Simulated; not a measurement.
# Ag2B3: a trial structure relaxed, part 2 of 2

Aim: relax Ag2B3 from this start, tetradymite type (R-3m, No. 166), and see where it ends.

DFT PBE, scalar-relativistic, plane waves, PAW. The steps go on from the part before.

## (4) Full relaxation

Input file input.yaml:

```yaml
crystal:
  lattice:
    - [1.5049217248, 0.8688669629, 7.3901379305]
    - [-1.5049217248, 0.8688669629, 7.3901379305]
    - [0.0, -1.7377339259, 7.3901379305]
  atoms:
    - { symbol: Ag, position: [0.4043889384, 0.4043889384, 0.4043889384] }
    - { symbol: Ag, position: [0.5956110616, 0.5956110616, 0.5956110616] }
    - { symbol: B, position: [0.0, 0.0, 0.0] }
    - { symbol: B, position: [0.1668040073, 0.1668040073, 0.1668040073] }
    - { symbol: B, position: [0.8331959927, 0.8331959927, 0.8331959927] }
basis:
  ecutwfc: 420
kpoints:
  mp_grid: { grid: [12, 12, 12] }
hamiltonian:
  xc: pbe
scf:
  occupations: { method: gaussian, width: 0.1 }
output:
  forces: true
  stress: true
  eigenvalues: true
relax:
  adjacent_minimum: "off"
  f_tol: 0.01
  max_steps: 80
  cell: { stress_tol: 0.05 }
```

Started as:

```bash
dft run input.yaml --threads 1 --pin off --max-ram 2560MiB --backend cpu --events-out ev --progress --plain --runs-dir out
```

The log of the run:

```text
Warning: RAYON_NUM_THREADS=1 ignored (pool sized by the plan → 1); use --threads N
basis.fft_grid_basis auto: the FFT boxes are laid along the combinations [[1, 0, -1], [0, 1, -1], [0, 0, 1]] of the cell's own vectors, 3.010, 3.010 and 7.592 Å long. The dense box has 24×24×54 points. Along the cell's own vectors, as sized, it would have 54×54×54, 5.06 times as many. Of the 12 symmetry operations that the crystal satisfies within crystal.symmetry.tolerance (time reversal apart; of a slab, those that keep its plane) the dense box along the cell's own vectors carries 12, and the one as laid loses 8 of those. basis.fft_grid_basis: typed keeps the cell's own vectors: state it where this run's energies or levels are differenced outside the engine with another run's, or held beside a run that keeps those vectors.
Engine: dft, aarch64-unknown-linux-gnu
Pseudopotentials: kind: paw
Pseudopotential: Ag, paw, valence charge 19, recommended cutoff 420 eV (normal), Ag.paw
Pseudopotential: B, paw, valence charge 3, recommended cutoff 420 eV (normal), B.paw
Functional definition: PBE
  parameter kappa = 0.804
  parameter beta = 0.06672455060314922
  exchange = pbe_x(kappa = kappa, mu = beta*pi^2/3)
  correlation = pbe_c(beta = beta)
Crystal: 5 atoms, lattice volume = 57.979 Å³
Basis set: ecut = 420 eV, 1099 PW (Γ), FFT grids on a1−a3, a2−a3, a3, exchange–correlation on 48×48×108 points (8 copies of the dense FFT grid, shifted against one another)
Bands: 29, of which v1, the nominal top of the filled ones, is band 24 counted from 1 (23 counted from 0)
Symmetry: 12 space group operations
Space group: R-3m (ITA 166), of the structure as read, at distance tolerance 3.9e-5 Å
k-points: 189 of 1728
Non-local potential: Ag, projectors of the file, l = 0: 3, l = 1: 2, l = 2: 2, l = 3: 1
Non-local potential: B, projectors of the file, l = 0: 2, l = 1: 2, l = 2: 1
PAW form: soft (Blöchl's): semilocal exchange-correlation on the pseudo side does not see the compensation charge
PAW one-centre angular grid: Ag, 590 points (default); XC on 64 Gauss nodes
PAW one-centre angular grid: B, 110 points (default); XC on 64 Gauss nodes
Initial density: superposition of atomic densities (neutral atoms: chi_scale 0, normalization atom), corrected by the library's trained network
Initial wavefunctions: pseudopotential atomic-orbital guess
Functional: x = pbe(κ = 0.804, μ = 0.2195149727645171), c = pbe(β = 0.06672455060314922)
SCF iter   1: F=—  HF=-15644.775027 eV  |F-HF|=—  |Δ(HF+E_count)|=         —  Δρ=4.66e-3  dr2=4.16e-2  ethr=1.77e-3  ⟨swp⟩=5.3  Hψ=19303  notcnv=0
preconditioner: auto → Kerker (q_TF=auto, 2.634 Å⁻¹)  [metal: Δε(μ)=0.022 eV  Ē_g=8.991 eV  σ=0.100 eV  W_gap=0.12  n_scr=18 (ndim 8)  ℏωp=27.2 eV  f_vac=0.000  D(μ)=1.45/eV (n_scr^D=4)]
SCF iter   2: F=—  HF=-15644.773186 eV  |F-HF|=—  |Δ(HF+E_count)|=   1.84e-3  Δρ=2.43e-3  dr2=8.39e-3  ethr=8.84e-5  ⟨swp⟩=1.0  Hψ=6993  notcnv=0  defer=1
SCF iter   3: F=—  HF=-15644.772645 eV  |F-HF|=—  |Δ(HF+E_count)|=   5.40e-4  Δρ=7.99e-4  dr2=6.27e-4  ethr=1.79e-5  ⟨swp⟩=1.0  Hψ=5289  notcnv=0  defer=1
SCF iter   4: F=—  HF=-15644.772586 eV  |F-HF|=—  |Δ(HF+E_count)|=   5.95e-5  Δρ=3.50e-4  dr2=7.46e-5  ethr=1.33e-6  ⟨swp⟩=2.7  Hψ=8576  notcnv=0  defer=1
SCF iter   5: F=—  HF=-15644.772573 eV  |F-HF|=—  |Δ(HF+E_count)|=   1.28e-5  Δρ=1.11e-4  dr2=6.26e-6  ethr=1.59e-7  ⟨swp⟩=2.3  Hψ=8680  notcnv=0  defer=1
SCF iter   6: F=—  HF=-15644.772574 eV  |F-HF|=—  |Δ(HF+E_count)|=   1.11e-6  Δρ=2.10e-5  dr2=4.57e-7  ethr=1.33e-8  ⟨swp⟩=2.3  Hψ=8194  notcnv=0  defer=1
SCF iter   7: F=-15644.772574 eV  HF=-15644.772574 eV  |F-HF|=2.16e-8  |Δ(HF+E_count)|=   1.65e-8  Δρ=4.65e-6  dr2=3.38e-8  ethr=2.13e-10  ⟨swp⟩=7.5  Hψ=21059  notcnv=0
SCF 1 converged in 7 iterations: F = -15644.772574 eV  dr2 = 3.38e-8
relax step   1: F+E_penalty+E_count = -15644.77257418 eV  Δ(F+E_penalty+E_count) = +0.000e0 eV  max|allowed force component| = 1.061e-2 eV/Å  Δτ_max = 0.0000 Å  P = -0.441 GPa  Ω = 57.979 Å³  (7 SCF iters, dr2 threshold 1.00e-7 eV, accepted)
Crystal: 5 atoms, lattice volume = 57.975 Å³
Initial density: handed on by an earlier stage of this run
Initial wavefunctions: those handed on with the density
iter 1 solved again at ethr=9.98e-7 eV; its pass at ethr=3.10e-3 eV (dr2=4.69e-4 eV) is discarded
SCF iter   1: F=—  HF=-15644.776540 eV  |F-HF|=—  |Δ(HF+E_count)|=         —  Δρ=8.72e-4  dr2=5.30e-4  ethr=9.98e-7  ⟨swp⟩=2.0  Hψ=29017  notcnv=0
preconditioner: auto → Kerker (q_TF=auto, 2.635 Å⁻¹)  [metal: Δε(μ)=0.005 eV  Ē_g=8.976 eV  σ=0.100 eV  W_gap=0.03  n_scr=18 (ndim 8)  ℏωp=27.2 eV  f_vac=0.000  D(μ)=1.73/eV (n_scr^D=4)]
SCF iter   2: F=—  HF=-15644.776480 eV  |F-HF|=—  |Δ(HF+E_count)|=   6.07e-5  Δρ=4.68e-4  dr2=1.33e-4  ethr=9.98e-7  ⟨swp⟩=1.0  Hψ=5548  notcnv=0
SCF iter   3: F=—  HF=-15644.776464 eV  |F-HF|=—  |Δ(HF+E_count)|=   1.58e-5  Δρ=1.67e-4  dr2=2.83e-5  ethr=2.84e-7  ⟨swp⟩=1.0  Hψ=5483  notcnv=0
SCF iter   4: F=—  HF=-15644.776461 eV  |F-HF|=—  |Δ(HF+E_count)|=   3.08e-6  Δρ=3.93e-5  dr2=1.08e-6  ethr=6.03e-8  ⟨swp⟩=1.6  Hψ=5799  notcnv=0
SCF iter   5: F=-15644.776461 eV  HF=-15644.776461 eV  |F-HF|=7.91e-8  |Δ(HF+E_count)|=   4.76e-8  Δρ=9.94e-6  dr2=1.29e-7  ethr=1.06e-9  ⟨swp⟩=5.0  Hψ=21277  notcnv=0
SCF 2 converged in 5 iterations: F = -15644.776461 eV  dr2 = 1.29e-7
relax step   2: F+E_penalty+E_count = -15644.77646065 eV  Δ(F+E_penalty+E_count) = -3.886e-3 eV  max|allowed force component| = 1.533e-2 eV/Å  Δτ_max = 0.0005 Å  P = -0.172 GPa  Ω = 57.975 Å³  energy of the carried Pulay correction = +4.319e-6 eV  (5 SCF iters, dr2 threshold 5.00e-7 eV, accepted)
Crystal: 5 atoms, lattice volume = 57.906 Å³
Basis set: ecut = 420 eV, 1111 PW (Γ), FFT grids on a1−a3, a2−a3, a3, exchange–correlation on 48×48×108 points (8 copies of the dense FFT grid, shifted against one another)
iter 1 solved again at ethr=6.03e-7 eV; its pass at ethr=3.10e-3 eV (dr2=2.84e-4 eV) is discarded
SCF iter   1: F=—  HF=-15644.777170 eV  |F-HF|=—  |Δ(HF+E_count)|=         —  Δρ=6.20e-4  dr2=2.67e-4  ethr=6.03e-7  ⟨swp⟩=2.1  Hψ=25340  notcnv=0
preconditioner: auto → Kerker (q_TF=auto, 2.635 Å⁻¹)  [metal: Δε(μ)=0.017 eV  Ē_g=8.971 eV  σ=0.100 eV  W_gap=0.09  n_scr=18 (ndim 8)  ℏωp=27.2 eV  f_vac=0.000  D(μ)=1.72/eV (n_scr^D=4)]
SCF iter   2: F=—  HF=-15644.777119 eV  |F-HF|=—  |Δ(HF+E_count)|=   5.08e-5  Δρ=2.98e-4  dr2=4.01e-5  ethr=5.69e-7  ⟨swp⟩=1.4  Hψ=5556  notcnv=0
SCF iter   3: F=—  HF=-15644.777110 eV  |F-HF|=—  |Δ(HF+E_count)|=   8.32e-6  Δρ=1.02e-4  dr2=9.40e-6  ethr=8.53e-8  ⟨swp⟩=2.5  Hψ=8351  notcnv=0
SCF iter   4: F=—  HF=-15644.777109 eV  |F-HF|=—  |Δ(HF+E_count)|=   1.06e-6  Δρ=5.49e-5  dr2=1.69e-6  ethr=2.00e-8  ⟨swp⟩=2.3  Hψ=7855  notcnv=0
SCF iter   5: F=-15644.777109 eV  HF=-15644.777109 eV  |F-HF|=8.40e-8  |Δ(HF+E_count)|=   3.41e-7  Δρ=1.36e-5  dr2=1.47e-7  ethr=9.24e-10  ⟨swp⟩=4.7  Hψ=20629  notcnv=0
SCF 3 converged in 5 iterations: F = -15644.777109 eV  dr2 = 1.47e-7
relax step   3: F+E_penalty+E_count = -15644.77710896 eV  Δ(F+E_penalty+E_count) = -6.483e-4 eV  max|allowed force component| = 2.087e-3 eV/Å  Δτ_max = 0.0032 Å  P = +0.080 GPa  Ω = 57.906 Å³  energy of the carried Pulay correction = +7.301e-5 eV  (5 SCF iters, dr2 threshold 4.34e-7 eV, accepted)
iter 1 solved again at ethr=6.40e-7 eV; its pass at ethr=3.10e-3 eV (dr2=3.01e-4 eV) is discarded
SCF iter   1: F=—  HF=-15644.777094 eV  |F-HF|=—  |Δ(HF+E_count)|=         —  Δρ=3.75e-4  dr2=3.07e-4  ethr=6.40e-7  ⟨swp⟩=1.0  Hψ=20256  notcnv=0
preconditioner: auto → Kerker (q_TF=auto, 2.635 Å⁻¹)  [metal: Δε(μ)=0.021 eV  Ē_g=8.962 eV  σ=0.100 eV  W_gap=0.12  n_scr=18 (ndim 8)  ℏωp=27.2 eV  f_vac=0.000  D(μ)=1.79/eV (n_scr^D=4)]
SCF iter   2: F=—  HF=-15644.777065 eV  |F-HF|=—  |Δ(HF+E_count)|=   2.81e-5  Δρ=1.27e-4  dr2=3.32e-5  ethr=6.40e-7  ⟨swp⟩=1.0  Hψ=5481  notcnv=0
SCF iter   3: F=—  HF=-15644.777051 eV  |F-HF|=—  |Δ(HF+E_count)|=   1.41e-5  Δρ=4.93e-5  dr2=2.88e-6  ethr=7.06e-8  ⟨swp⟩=1.1  Hψ=5508  notcnv=0
SCF iter   4: F=—  HF=-15644.777044 eV  |F-HF|=—  |Δ(HF+E_count)|=   7.26e-6  Δρ=1.93e-5  dr2=2.28e-7  ethr=6.13e-9  ⟨swp⟩=2.1  Hψ=6282  notcnv=0
SCF iter   5: F=—  HF=-15644.777044 eV  |F-HF|=—  |Δ(HF+E_count)|=   3.45e-8  Δρ=5.30e-6  dr2=2.49e-8  ethr=4.85e-10  ⟨swp⟩=2.7  Hψ=9956  notcnv=0
SCF iter   6: F=-15644.777044 eV  HF=-15644.777044 eV  |F-HF|=1.18e-9  |Δ(HF+E_count)|=   2.03e-9  Δρ=1.33e-6  dr2=2.08e-9  ethr=4.15e-11  ⟨swp⟩=4.0  Hψ=16758  notcnv=0
SCF 4 converged in 6 iterations: F = -15644.777044 eV  dr2 = 2.08e-9
relax step   4: F+E_penalty+E_count = -15644.77704414 eV  Δ(F+E_penalty+E_count) = +6.482e-5 eV  max|allowed force component| = 7.607e-4 eV/Å  Δτ_max = 0.0009 Å  P = -0.061 GPa  Ω = 57.975 Å³  energy of the carried Pulay correction = +3.534e-6 eV  (6 SCF iters, dr2 threshold 1.95e-8 eV, accepted)
Crystal: 5 atoms, lattice volume = 57.945 Å³
iter 1 solved again at ethr=1.15e-7 eV; its pass at ethr=3.10e-3 eV (dr2=5.41e-5 eV) is discarded
SCF iter   1: F=—  HF=-15644.777097 eV  |F-HF|=—  |Δ(HF+E_count)|=         —  Δρ=1.64e-4  dr2=5.53e-5  ethr=1.15e-7  ⟨swp⟩=1.8  Hψ=23507  notcnv=0
preconditioner: auto → Kerker (q_TF=auto, 2.635 Å⁻¹)  [metal: Δε(μ)=0.019 eV  Ē_g=8.962 eV  σ=0.100 eV  W_gap=0.11  n_scr=18 (ndim 8)  ℏωp=27.2 eV  f_vac=0.000  D(μ)=1.73/eV (n_scr^D=4)]
SCF iter   2: F=—  HF=-15644.777088 eV  |F-HF|=—  |Δ(HF+E_count)|=   9.17e-6  Δρ=5.61e-5  dr2=5.89e-6  ethr=1.15e-7  ⟨swp⟩=1.0  Hψ=5481  notcnv=0
SCF iter   3: F=—  HF=-15644.777081 eV  |F-HF|=—  |Δ(HF+E_count)|=   6.63e-6  Δρ=2.16e-5  dr2=6.93e-7  ethr=1.25e-8  ⟨swp⟩=1.0  Hψ=5481  notcnv=0
SCF iter   4: F=—  HF=-15644.777081 eV  |F-HF|=—  |Δ(HF+E_count)|=   1.36e-7  Δρ=1.18e-5  dr2=6.47e-8  ethr=1.47e-9  ⟨swp⟩=2.1  Hψ=6364  notcnv=0
SCF iter   5: F=-15644.777081 eV  HF=-15644.777081 eV  |F-HF|=1.55e-9  |Δ(HF+E_count)|=   1.48e-8  Δρ=2.49e-6  dr2=4.33e-9  ethr=2.94e-11  ⟨swp⟩=4.1  Hψ=18129  notcnv=0
SCF 5 converged in 5 iterations: F = -15644.777081 eV  dr2 = 4.33e-9
relax step   5: F+E_penalty+E_count = -15644.77708094 eV  Δ(F+E_penalty+E_count) = -3.681e-5 eV  max|allowed force component| = 3.905e-5 eV/Å  Δτ_max = 0.0003 Å  P = -0.001 GPa  Ω = 57.945 Å³  energy of the carried Pulay correction = +3.348e-5 eV  (5 SCF iters, dr2 threshold 1.38e-8 eV, accepted)
Basis set: ecut = 420 eV, 1111 PW (Γ), FFT grids on a1−a3, a2−a3, a3, exchange–correlation on 40×40×108 points (8 copies of the dense FFT grid, shifted against one another)
Initial wavefunctions: pseudopotential atomic-orbital guess (no wavefunctions were taken with the density)
iter 1 solved again at ethr=1.09e-8 eV; its pass at ethr=3.10e-3 eV (dr2=5.12e-6 eV) is discarded
SCF iter   1: F=—  HF=-15644.776999 eV  |F-HF|=—  |Δ(HF+E_count)|=         —  Δρ=3.84e-5  dr2=1.19e-7  ethr=1.09e-8  ⟨swp⟩=3.5  Hψ=34454  notcnv=0
preconditioner: auto → Kerker (q_TF=auto, 2.635 Å⁻¹)  [metal: Δε(μ)=0.019 eV  Ē_g=8.963 eV  σ=0.100 eV  W_gap=0.11  n_scr=18 (ndim 8)  ℏωp=27.2 eV  f_vac=0.000  D(μ)=1.75/eV (n_scr^D=4)]
SCF iter   2: F=—  HF=-15644.776992 eV  |F-HF|=—  |Δ(HF+E_count)|=   7.10e-6  Δρ=2.03e-5  dr2=3.30e-8  ethr=2.54e-10  ⟨swp⟩=2.4  Hψ=9223  notcnv=0
SCF iter   3: F=—  HF=-15644.776992 eV  |F-HF|=—  |Δ(HF+E_count)|=   1.37e-7  Δρ=1.39e-6  dr2=6.56e-10  ethr=7.01e-11  ⟨swp⟩=2.0  Hψ=8403  notcnv=0
SCF iter   4: F=—  HF=-15644.776992 eV  |F-HF|=—  |Δ(HF+E_count)|=  3.26e-10  Δρ=5.28e-7  dr2=2.36e-10  ethr=1.00e-12  ⟨swp⟩=5.1  Hψ=20635  notcnv=0
SCF iter   5: F=-15644.776992 eV  HF=-15644.776992 eV  |F-HF|=3.64e-12  |Δ(HF+E_count)|=  7.28e-12  Δρ=1.68e-7  dr2=2.19e-11  ethr=1.00e-12  ⟨swp⟩=3.0  Hψ=18825  notcnv=0
SCF 6 converged in 5 iterations: F = -15644.776992 eV  dr2 = 2.19e-11
relax step   6: F+E_penalty+E_count = -15644.77699173 eV  Δ(F+E_penalty+E_count) = +8.922e-5 eV  max|allowed force component| = 6.563e-5 eV/Å  Δτ_max = 0.0000 Å  P = -0.003 GPa  Ω = 57.945 Å³  stress off target by 4.27e-3 GPa  SCF on the basis re-selected at this cell (its energy is not comparable with the rows above)  (5 SCF iters)
basis re-selected at this cell: Δ(F+E_penalty+E_count) = +8.922e-5 eV, ΔP = -0.002 GPa vs the last step (what re-selecting the basis moved, of the pressure what is left beyond the Pulay correction that the steps carried, after the strain that the cell walked since its last selection, with what the two solves' SCF thresholds leave and, on support functions, any second-order correction that the steps lacked; it is no measure of the basis error at this ecutwfc). The dense FFT grid was sized anew with the basis: this SCF ran on 20×20×54 points, the steps before it on 24×24×54, so part of this shift can come from that change (see relax.cell in the input reference). This SCF's stress stands 4.27e-3 GPa from its target on what of the cell is left free (relax.cell.stress_tol is 5.00e-2 GPa) and its largest allowed force component is 6.56e-5 eV/Å (relax.f_tol is 1.00e-2 eV/Å): within both
SCF converged after 5 iterations
Free energy (F): -15644.776992 eV
Harris-Foulkes:  -15644.776992 eV  (|F-HF|=3.64e-12)
Internal energy: -15644.768262 eV  (E = F + TS)
E sigma→0 (E₀):  -15644.772627 eV
Entropy (-TS):   -0.008729 eV (-1.746 meV/atom)
Fermi energy:    13.798829 eV
--- Per-component energies (eV) ---
  E_band       = -549.210349
  E_kinetic    = 1186.440383
  E_local      = -5553.792396  (includes V_loc(G=0)·N_el)
  E_nonlocal   = 196.214235
  E_hartree    = 2514.269913
  E_xc         = -462.978585
  E_vxc        = -580.217463  (∫ρ·V_xc dr)
  E_paw        = -8037.046072  (= ΣΔE_a)
  E_vpaw       = -826.395534  (= ΣTr[D̂ρ^β])
  E_aug_tail   = 0.000617  (compensation charges beyond the density's cutoff)
  E_ewald      = -5487.876357
  E_smearing   = -0.008729  (= −TS)
  E_closure    = 0.000000  (closes the sum)
  Σ components = -15644.776992   (vs F -15644.776992, Δ=0.00e0)
--- Forces (eV/Å), atoms counted from 1 ---
  atom   1  Ag    -0.00000000    -0.00000000     0.00003733
  atom   2  Ag     0.00000000     0.00000000    -0.00003733
  atom   3  B     -0.00000000     0.00000000    -0.00000000
  atom   4  B      0.00000000    -0.00000000     0.00006563
  atom   5  B     -0.00000000     0.00000000    -0.00006563
  max |Σ_I F_I| component: 1.36e-20 eV/Å
--- Stress (GPa, compression-positive) ---
       -0.004273      -0.000000      -0.000000
       -0.000000      -0.004273      -0.000000
       -0.000000      -0.000000       0.000893
  P = ⅓ Tr σ = -0.0026 GPa (-0.026 kbar)
--- Band table (eV; the first three rows and the last of 189) ---
  k-point 0: bands = ["-78.8369", "-78.8367", "-42.3143", "-42.3083", "-42.2565", "-42.2565", "-42.2562", "-42.2562", "2.0541", "4.0931", "6.2264", "7.7802", "8.4308", "8.4308", "8.5600", "8.5752", "8.5752", "9.3028", "9.3028", "9.3235", "9.3235", "12.1359", "15.1243", "15.1243", "16.5179", "18.4302", "18.4302", "22.2739", "22.2739"]
  k-point 1: bands = ["-78.8365", "-78.8363", "-42.3136", "-42.3077", "-42.2621", "-42.2617", "-42.2580", "-42.2576", "2.1836", "4.1749", "6.3987", "7.8470", "8.3735", "8.5001", "8.5055", "8.5197", "8.6591", "9.2146", "9.2442", "9.3330", "9.3398", "12.3871", "14.6295", "14.8756", "16.6259", "18.0618", "18.3386", "22.2045", "22.3750"]
  k-point 2: bands = ["-78.8353", "-78.8351", "-42.3115", "-42.3061", "-42.2772", "-42.2768", "-42.2619", "-42.2614", "2.5659", "4.4102", "6.8646", "7.9570", "8.2531", "8.3119", "8.4165", "8.6898", "8.8961", "9.1422", "9.1725", "9.2990", "9.3761", "13.0007", "13.4416", "14.3143", "16.9354", "17.1444", "18.0673", "21.8676", "21.9738"]
  k-point 188: bands = ["-78.8369", "-78.8367", "-42.3141", "-42.3085", "-42.2565", "-42.2565", "-42.2562", "-42.2562", "2.2400", "3.5280", "6.9712", "7.6701", "8.4088", "8.4088", "8.6021", "8.6021", "8.8954", "9.2691", "9.2691", "9.3538", "9.3538", "10.8583", "15.1142", "15.1142", "18.4734", "18.4734", "18.4822", "20.6647", "22.1570"]
--- Relaxed structure (5 steps of the walk, 5 accepted, 1 SCFs on fresh bases) ---
  F+E_penalty+E_count = -15644.77699173 eV   max|allowed force component| = 6.563e-5 eV/Å   (the final SCF, on the basis selected at the relaxed cell)
  cell:  # Å, volume = 57.9454 Å³
    - [1.495951404942781, 0.8636879463214558, 7.474687656041707]
    - [-1.495951404942781, 0.8636879463214558, 7.474687656041707]
    - [2.8635719946576493e-33, -1.727375892693483, 7.474687656035863]
  atoms:
    - { symbol: Ag, position: [0.40448403056922727, 0.40448403056922727, 0.4044840305692273] }
    - { symbol: Ag, position: [0.5955159694307727, 0.5955159694307727, 0.5955159694307728] }
    - { symbol: B, position: [7.335466418658075e-22, 7.335466418658288e-22, 7.335466421029385e-22] }
    - { symbol: B, position: [0.16680096689700935, 0.16680096689700935, 0.16680096689700938] }
    - { symbol: B, position: [0.8331990331029906, 0.8331990331029906, 0.8331990331029908] }
```

Wall time 88 s (1 thread of Arm Neoverse V2, shared host); peak memory 0.51 GiB.

Relaxation path:

```csv
step,E - E(step 1) (eV/cell),largest force component (eV/Å),pressure (GPa),volume (Å³)
1,0.0000,0.0106,-0.44,57.98
2,-0.0039,0.0153,-0.17,57.97
3,-0.0045,0.0021,0.08,57.91
4,-0.0045,0.0008,-0.06,57.98
5,-0.0045,0.0000,0.00,57.95
6,-0.0044,0.0001,0.00,57.95
```

Step 1 is the start. Step 6 repeats the geometry before it on a plane-wave basis chosen anew for that cell, so its energy need not be comparable with the rows above.

Lengths and angles in the start's conventional setting:

|  | before | after | change |
| --- | --- | --- | --- |
| a (Å) | 3.010 | 2.992 | -0.6 % |
| b (Å) | 3.010 | 2.992 | -0.6 % |
| c (Å) | 22.170 | 22.424 | +1.1 % |
| volume (Å³/atom) | 11.60 | 11.59 | -0.1 % |
| shortest distance (Å) | 1.738 | 1.727 | -0.6 % |
| space group (0.01 Å) | R-3m | R-3m | same |

The run keeps the 12 symmetry operations of the start, so it could not have lowered the symmetry.

## (5) Results

The summary covers parts 1 to 2. Changes of volume or cell count from the first structure of part 1.

Formation energies count from the elements, computed with the same settings in runs not shown here.

| quantity | value |
| --- | --- |
| cell (conventional) | a = 2.992 Å, b = 2.992 Å, c = 22.424 Å, α = 90.00°, β = 90.00°, γ = 120.00° |
| space group | R-3m (No. 166) |
| volume | 11.59 Å³/atom |
| gap on the mesh | none (metal) |
| formation energy from the elements | +0.815 eV/atom |

**Reading.** The space group stayed R-3m, and from the first guess the volume went from 11.87 to 11.59 Å³/atom. The formation energy of +0.81 eV/atom is positive, so the elements lie lower than this structure; another structure of the compound can lie lower.
